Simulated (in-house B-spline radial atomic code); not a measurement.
# Fr²⁺: excited configurations

How much energy does it take to promote electrons of Fr²⁺ to other shells? Each configuration is solved by itself and compared with the reference.

Program: in-house B-spline radial atomic code version 1. Level of theory: scalar-relativistic (spin-free one-electron X2C) LDA (Slater, VWN5), spin-polarised, spherical fractional occupations, Fermi nucleus, basis-set limit. These are calculated values, not measurements, unless marked.

### Step 1. What is computed

| Quantity | Value |
| --- | --- |
| element | francium (Z = 87) |
| charge | +2 |
| electrons | 85 |
| configuration | [Xe] 4f14 5d10 6s2 6p5 |
| Hamiltonian | scalar-relativistic (X2C) |
| nucleus | Fermi, rms radius 5.695 fm |

The outer shells:

[Xe] 4f14 5d10 6s2 6p5
```
[Xe] core
4f [↑↓][↑↓][↑↓][↑↓][↑↓][↑↓][↑↓]
5d [↑↓][↑↓][↑↓][↑↓][↑↓]
6s [↑↓]
6p [↑↓][↑↓][↑ ]
```

Where spins are not typed, each open shell is filled with up spins first.

The run's settings:

```ini
Z = 87
electrons = 85.0
configuration = [Xe] 4f14 5d10 6s2 6p5
hamiltonian = x2c
method = lda,vwn
spin_polarised = True
nucleus = fermi
rms_radius = 5.6951
mass_number = 223
atomic_mass = 223.019734241
speed_of_light = 137.035999084
```

This reference run was done before. Its total energy is -24250.317278 hartree, and its levels are (the highest eight at most):

| orbital | occupation | energy (eV) | <r> (bohr) |
| --- | --- | --- | --- |
| 5p up | 3 | -160.49 | 0.8452 |
| 5p down | 3 | -160.40 | 0.8449 |
| 5d up | 5 | -73.678 | 1.035 |
| 5d down | 5 | -73.518 | 1.033 |
| 6s up | 1 | -44.208 | 1.736 |
| 6s down | 1 | -43.657 | 1.734 |
| 6p up | 3 | -27.394 | 2.138 |
| 6p down | 2 | -26.800 | 2.143 |

### Step 2. Configuration 1s2 2s2 2p6 3s2 3p6 3d10 4s2 4p6 4d10 4f14 5s2 5p6 5d10 6s2 6p2,2 7d0,1

In configurations, two counts after a shell (as in p1,2) give the electrons with spin up and with spin down.

Settings: those of step 1 with these lines changed.

```diff
@@ -2,3 +2,3 @@
 electrons = 85.0
-configuration = [Xe] 4f14 5d10 6s2 6p5
+configuration = 1s2 2s2 2p6 3s2 3p6 3d10 4s2 4p6 4d10 4f14 5s2 5p6 5d10 6s2 6p2,2 7d0,1
 hamiltonian = x2c
```

Results of the run (chosen fields of its result record, rounded):

```text
status: converged
iterations: 10
energy [hartree]: {"total": -24249.4395636, "kinetic": 28896.5648386, "nuclear": -61875.5255622, "coulomb": 9153.41874295, "xc": -423.897582949}
orbitals [hartree, bohr; first row names the columns]:
  - ["name", "occ", "eps", "<r>"]
  - ["1s up", 1.0, -3705.8476, 0.013908]
  - ["1s down", 1.0, -3705.8476, 0.013908]
  - ["2s up", 1.0, -678.53727, 0.061303]
  - ["2s down", 1.0, -678.5374, 0.061303]
  - ["2p up", 3.0, -577.94116, 0.056439]
  - ["2p down", 3.0, -577.94127, 0.056439]
  - ["3s up", 1.0, -168.05405, 0.15999]
  - ["3s down", 1.0, -168.05411, 0.15999]
  - ["3p up", 3.0, -139.53392, 0.1625]
  - ["3p down", 3.0, -139.53399, 0.1625]
  - ["3d up", 5.0, -110.87466, 0.14836]
  - ["3d down", 5.0, -110.87476, 0.14836]
  - ["4s up", 1.0, -41.279651, 0.35046]
  - ["4s down", 1.0, -41.279772, 0.35046]
  - ["4p up", 3.0, -31.873987, 0.37407]
  - ["4p down", 3.0, -31.87411, 0.37407]
  - ["4d up", 5.0, -21.198267, 0.39173]
  - ["4d down", 5.0, -21.198409, 0.39174]
  - ["4f up", 7.0, -9.8267002, 0.39745]
  - ["4f down", 7.0, -9.8268542, 0.39745]
  - ["5s up", 1.0, -8.9666843, 0.7503]
  - ["5s down", 1.0, -8.9670839, 0.7503]
  - ["5p up", 3.0, -6.1562098, 0.84467]
  - ["5p down", 3.0, -6.1566072, 0.84468]
  - ["5d up", 5.0, -2.9607864, 1.0315]
  - ["5d down", 5.0, -2.9612606, 1.0316]
  - ["6s up", 1.0, -1.8420093, 1.7106]
  - ["6s down", 1.0, -1.8437843, 1.7113]
  - ["6p up", 2.0, -1.1982444, 2.0736]
  - ["6p down", 2.0, -1.2007495, 2.0747]
  - ["7d down", 1.0, -0.26022906, 6.7178]
sum_r [bohr^k]: {"-1": 744.5785, "1": 51.01493, "2": 100.1682}
energy_minus_base [hartree]: 0.877714502
```

Run time: 0.24 s. Hardware: 1 thread, shared host.

energy_minus_base is the energy less that of the reference run.

### Step 3. 1s2 2s2 2p6 3s2 3p6 3d10 4s2 4p6 4d10 4f14 5s2 5p2,3 5d10 6s2 6p2,3 6f1,0

The run's settings:

```ini
Z = 87
electrons = 85.0
configuration = 1s2 2s2 2p6 3s2 3p6 3d10 4s2 4p6 4d10 4f14 5s2 5p2,3 5d10 6s2 6p2,3 6f1,0
hamiltonian = x2c
method = lda,vwn
spin_polarised = True
nucleus = fermi
rms_radius = 5.6951
mass_number = 223
atomic_mass = 223.019734241
speed_of_light = 137.035999084
```

Result record:

```text
status: converged
iterations: 10
energy [hartree]: {"total": -24244.3467718, "kinetic": 28890.7454721, "nuclear": -61837.2321865, "coulomb": 9125.45254077, "xc": -423.312598231}
orbitals [hartree, bohr; first row names the columns]:
  - ["name", "occ", "eps", "<r>"]
  - ["1s up", 1.0, -3706.2792, 0.013908]
  - ["1s down", 1.0, -3706.2893, 0.013908]
  - ["2s up", 1.0, -678.93767, 0.061303]
  - ["2s down", 1.0, -678.94358, 0.061303]
  - ["2p up", 3.0, -578.34305, 0.056439]
  - ["2p down", 3.0, -578.3513, 0.056438]
  - ["3s up", 1.0, -168.43755, 0.15998]
  - ["3s down", 1.0, -168.44388, 0.15998]
  - ["3p up", 3.0, -139.91724, 0.1625]
  - ["3p down", 3.0, -139.92421, 0.1625]
  - ["3d up", 5.0, -111.25807, 0.14836]
  - ["3d down", 5.0, -111.26475, 0.14836]
  - ["4s up", 1.0, -41.648317, 0.35039]
  - ["4s down", 1.0, -41.658679, 0.35041]
  - ["4p up", 3.0, -32.240454, 0.37395]
  - ["4p down", 3.0, -32.251635, 0.374]
  - ["4d up", 5.0, -21.561761, 0.39149]
  - ["4d down", 5.0, -21.574306, 0.3916]
  - ["4f up", 7.0, -10.186892, 0.39674]
  - ["4f down", 7.0, -10.200793, 0.39701]
  - ["5s up", 1.0, -9.2509189, 0.74704]
  - ["5s down", 1.0, -9.2911985, 0.747]
  - ["5p up", 2.0, -6.4142414, 0.83864]
  - ["5p down", 3.0, -6.4538467, 0.83821]
  - ["5d up", 5.0, -3.1710958, 1.0138]
  - ["5d down", 5.0, -3.2064472, 1.0126]
  - ["6s up", 1.0, -1.9218123, 1.6744]
  - ["6s down", 1.0, -1.94873, 1.6731]
  - ["6p up", 2.0, -1.2458543, 2.0244]
  - ["6p down", 3.0, -1.2715611, 2.0149]
  - ["6f up", 1.0, -0.22172112, 6.4566]
sum_r [bohr^k]: {"-1": 744.1403, "1": 51.39989, "2": 98.75128}
energy_minus_base [hartree]: 5.97050628
```

Run time: 0.24 s. Hardware: 1 thread, shared host.

### Step 4. 1s2 2s2 2p6 3s2 3p6 3d10 4s2 4p6 4d10 4f14 5s2 5p6 5d10 6s2 6p2,2 6f1,0

The run's settings:

```ini
Z = 87
electrons = 85.0
configuration = 1s2 2s2 2p6 3s2 3p6 3d10 4s2 4p6 4d10 4f14 5s2 5p6 5d10 6s2 6p2,2 6f1,0
hamiltonian = x2c
method = lda,vwn
spin_polarised = True
nucleus = fermi
rms_radius = 5.6951
mass_number = 223
atomic_mass = 223.019734241
speed_of_light = 137.035999084
```

Result record:

```text
status: converged
iterations: 9
energy [hartree]: {"total": -24249.3952049, "kinetic": 28896.5063968, "nuclear": -61875.8910139, "coulomb": 9153.89146964, "xc": -423.902057542}
orbitals [hartree, bohr; first row names the columns]:
  - ["name", "occ", "eps", "<r>"]
  - ["1s up", 1.0, -3705.8434, 0.013908]
  - ["1s down", 1.0, -3705.8434, 0.013908]
  - ["2s up", 1.0, -678.53254, 0.061303]
  - ["2s down", 1.0, -678.53254, 0.061303]
  - ["2p up", 3.0, -577.93649, 0.056439]
  - ["2p down", 3.0, -577.93649, 0.056439]
  - ["3s up", 1.0, -168.04813, 0.15999]
  - ["3s down", 1.0, -168.04794, 0.15999]
  - ["3p up", 3.0, -139.52801, 0.1625]
  - ["3p down", 3.0, -139.52782, 0.1625]
  - ["3d up", 5.0, -110.86887, 0.14836]
  - ["3d down", 5.0, -110.86872, 0.14836]
  - ["4s up", 1.0, -41.273703, 0.35045]
  - ["4s down", 1.0, -41.273556, 0.35046]
  - ["4p up", 3.0, -31.868043, 0.37407]
  - ["4p down", 3.0, -31.86791, 0.37407]
  - ["4d up", 5.0, -21.192332, 0.39173]
  - ["4d down", 5.0, -21.192192, 0.39173]
  - ["4f up", 7.0, -9.8206778, 0.39745]
  - ["4f down", 7.0, -9.8204749, 0.39745]
  - ["5s up", 1.0, -8.9608231, 0.75033]
  - ["5s down", 1.0, -8.9601044, 0.75029]
  - ["5p up", 3.0, -6.1505828, 0.84476]
  - ["5p down", 3.0, -6.1495958, 0.8447]
  - ["5d up", 5.0, -2.9559802, 1.0319]
  - ["5d down", 5.0, -2.9545869, 1.0318]
  - ["6s up", 1.0, -1.8409428, 1.7119]
  - ["6s down", 1.0, -1.8392789, 1.7121]
  - ["6p up", 2.0, -1.198482, 2.077]
  - ["6p down", 2.0, -1.196981, 2.076]
  - ["6f up", 1.0, -0.21549778, 6.7217]
sum_r [bohr^k]: {"-1": 744.5827, "1": 51.03408, "2": 101.1188}
energy_minus_base [hartree]: 0.92207317
```

It took 0.22 s on 1 thread, shared host.

### Step 5. 1s2 2s2 2p6 3s2 3p6 3d10 4s2 4p6 4d10 4f6,7 5s2 5p6 5d10 6s2 6p2,3 7p0,1

The run's settings:

```ini
Z = 87
electrons = 85.0
configuration = 1s2 2s2 2p6 3s2 3p6 3d10 4s2 4p6 4d10 4f6,7 5s2 5p6 5d10 6s2 6p2,3 7p0,1
hamiltonian = x2c
method = lda,vwn
spin_polarised = True
nucleus = fermi
rms_radius = 5.6951
mass_number = 223
atomic_mass = 223.019734241
speed_of_light = 137.035999084
```

Result record:

```text
status: converged
iterations: 10
energy [hartree]: {"total": -24240.5989231, "kinetic": 28890.1334999, "nuclear": -61802.8962142, "coulomb": 9094.64927874, "xc": -422.485487579}
orbitals [hartree, bohr; first row names the columns]:
  - ["name", "occ", "eps", "<r>"]
  - ["1s up", 1.0, -3706.7022, 0.013908]
  - ["1s down", 1.0, -3706.7038, 0.013908]
  - ["2s up", 1.0, -679.46898, 0.061307]
  - ["2s down", 1.0, -679.47225, 0.061307]
  - ["2p up", 3.0, -578.86464, 0.056444]
  - ["2p down", 3.0, -578.86789, 0.056444]
  - ["3s up", 1.0, -169.06054, 0.15998]
  - ["3s down", 1.0, -169.09918, 0.16]
  - ["3p up", 3.0, -140.53736, 0.16249]
  - ["3p down", 3.0, -140.57701, 0.16251]
  - ["3d up", 5.0, -111.87816, 0.14835]
  - ["3d down", 5.0, -111.90992, 0.14838]
  - ["4s up", 1.0, -42.111252, 0.34962]
  - ["4s down", 1.0, -42.168899, 0.34956]
  - ["4p up", 3.0, -32.67244, 0.3728]
  - ["4p down", 3.0, -32.727173, 0.37271]
  - ["4d up", 5.0, -21.972828, 0.38957]
  - ["4d down", 5.0, -22.025754, 0.38942]
  - ["4f up", 6.0, -10.60942, 0.39245]
  - ["4f down", 7.0, -10.665705, 0.39208]
  - ["5s up", 1.0, -9.3437023, 0.7418]
  - ["5s down", 1.0, -9.3644582, 0.74128]
  - ["5p up", 3.0, -6.4700756, 0.83154]
  - ["5p down", 3.0, -6.4869089, 0.8311]
  - ["5d up", 5.0, -3.1831532, 1.0015]
  - ["5d down", 5.0, -3.1983137, 1.0019]
  - ["6s up", 1.0, -1.8784245, 1.666]
  - ["6s down", 1.0, -1.9048223, 1.6674]
  - ["6p up", 2.0, -1.1986655, 2.0165]
  - ["6p down", 3.0, -1.2266496, 2.0162]
  - ["7p down", 1.0, -0.40680782, 4.6566]
sum_r [bohr^k]: {"-1": 743.7469, "1": 49.75758, "2": 76.17528}
energy_minus_base [hartree]: 9.71835501
```

Wall time 0.24 s (1 thread, shared host).

### Step 6. The excitation energies

| net move | configuration | 2|M_S|+1 | energy above the reference (eV) | largest <r> (bohr) |
| --- | --- | --- | --- | --- |
| 6p → 7d, spins typed | 1s2 2s2 2p6 3s2 3p6 3d10 4s2 4p6 4d10 4f14 5s2 5p6 5d10 6s2 6p2,2 7d0,1 | 2 | 23.884 | 6.72 |
| 6p → 6f, spins typed | 1s2 2s2 2p6 3s2 3p6 3d10 4s2 4p6 4d10 4f14 5s2 5p6 5d10 6s2 6p2,2 6f1,0 | 2 | 25.091 | 6.72 |
| 5p → 6f, spins typed | 1s2 2s2 2p6 3s2 3p6 3d10 4s2 4p6 4d10 4f14 5s2 5p2,3 5d10 6s2 6p2,3 6f1,0 | 2 | 162.47 | 6.46 |
| 4f → 7p, spins typed | 1s2 2s2 2p6 3s2 3p6 3d10 4s2 4p6 4d10 4f6,7 5s2 5p6 5d10 6s2 6p2,3 7p0,1 | 4 | 264.45 | 4.66 |

What this shows: The lowest of them is 6p → 7d, spins typed at 23.884 eV and the highest 4f → 7p, spins typed at 264.45 eV. 2 of them lie more than 60 % above minus the reference's highest level (26.800 eV), in the range where a state can decay by emitting an electron. The reference has 2|M_S|+1 = 2; 1 of the configurations differ from it in spin. These are spherical averages at the typed spins, not spectroscopic levels.
